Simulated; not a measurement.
# TaGe2: what a guessed cell relaxes into, part 4 of 4

The task: take a trial cell of TaGe2 to zero force and stress.

DFT PBE, scalar-relativistic, plane waves, PAW. Earlier steps stand in the parts before.

**5. Variant: pseudopotentials.kind nc, pseudopotentials.accuracy standard, ecutwfc left out**

The input, input.yaml:

```yaml
crystal:
  lattice:
    - [4.681730884, 0.0, 0.0]
    - [-2.340865442, 4.0544978792, 0.0]
    - [0.0, 0.0, 2.7184950302]
  atoms:
    - { symbol: Ta, position: [0.0, 0.0, 0.0] }
    - { symbol: Ge, position: [0.3333333333, 0.6666666667, 0.4999219653] }
    - { symbol: Ge, position: [0.6666666667, 0.3333333333, 0.5000780347] }
kpoints:
  mp_grid: { grid: [12, 12, 16] }
hamiltonian:
  xc: pbe
  pseudopotentials: { kind: nc, accuracy: standard }
scf:
  occupations: { method: gaussian, width: 0.1 }
output:
  forces: true
  eigenvalues: true
  stress: true
```

Command:

```console
> dft run input.yaml --threads 1 --pin off --max-ram 2560MiB --backend cpu --events-out ev --progress --plain --runs-dir out
```

The log of the run, shortened:

```text
Warning: RAYON_NUM_THREADS=1 ignored (pool sized by the plan → 1); use --threads N
[...]
Pseudopotentials: kind: nc
Pseudopotential: Ta, nc, valence charge 13, recommended cutoff 789.130201 eV (normal), Ta.nc.paw (PseudoDojo's, or run here from an input of PseudoDojo's; its table is named by hamiltonian.pseudopotentials.accuracy)
[...]
Fermi energy:    16.207350 eV
[...]
--- Forces (eV/Å), atoms counted from 1 ---
  atom   1  Ta     0.00000000    -0.00000000     0.00000000
  atom   2  Ge    -0.00000000    -0.00000000     0.00000877
  atom   3  Ge    -0.00000000     0.00000000    -0.00000877
[...]
--- Stress (GPa, compression-positive) ---
        0.086555       0.000000       0.000000
        0.000000       0.086555      -0.000000
        0.000000      -0.000000       0.039407
  P = ⅓ Tr σ = 0.0708 GPa (0.708 kbar)
--- Band table (eV; the first three rows and the last of 255) ---
[... band rows left out ...]
[...]
```

Wall time 14 s (1 thread of AMD EPYC 9R45 (Zen 5), shared host); peak memory 0.93 GiB.

```tsv
run	ending	energy change	pressure (GPa)	gap (eV)	force (eV/Å)	cycles	time
step 4	converged	-	0.0	0.00	0.00	-	69 s
variant	converged	not comparable	0.1	0.00	0.00	7	14 s
```

A change of potentials puts the total energy on another scale; pressure, gap, moments and forces, where computed, barely move.

**6. Results**

What follows sums up all 4 parts. Changes of volume or cell count from the first structure of part 1.

```
                              quantity                                                                       value
symmetry at the end (tolerance 0.05 Å)                                                space group P6/mmm (No. 191)
                     conventional cell  a = 4.682 Å, b = 4.682 Å, c = 2.718 Å, α = 90.00°, β = 90.00°, γ = 120.00°
                                volume                                                               17.20 Å³/atom
              energy over the elements                                                               +0.23 eV/atom
                       gap on the mesh                                                                none (metal)
```

What this shows: The symmetry goes from space group P-3m1 (No. 164) to space group P6/mmm (No. 191), and the volume per atom shrinks by 5.0 % from the first guess. The formation energy is positive, so the separate elements lie lower. No finished test with a distortion of lower symmetry is shown, so the end may be a saddle point. Spin-orbit coupling is left out for Ta.
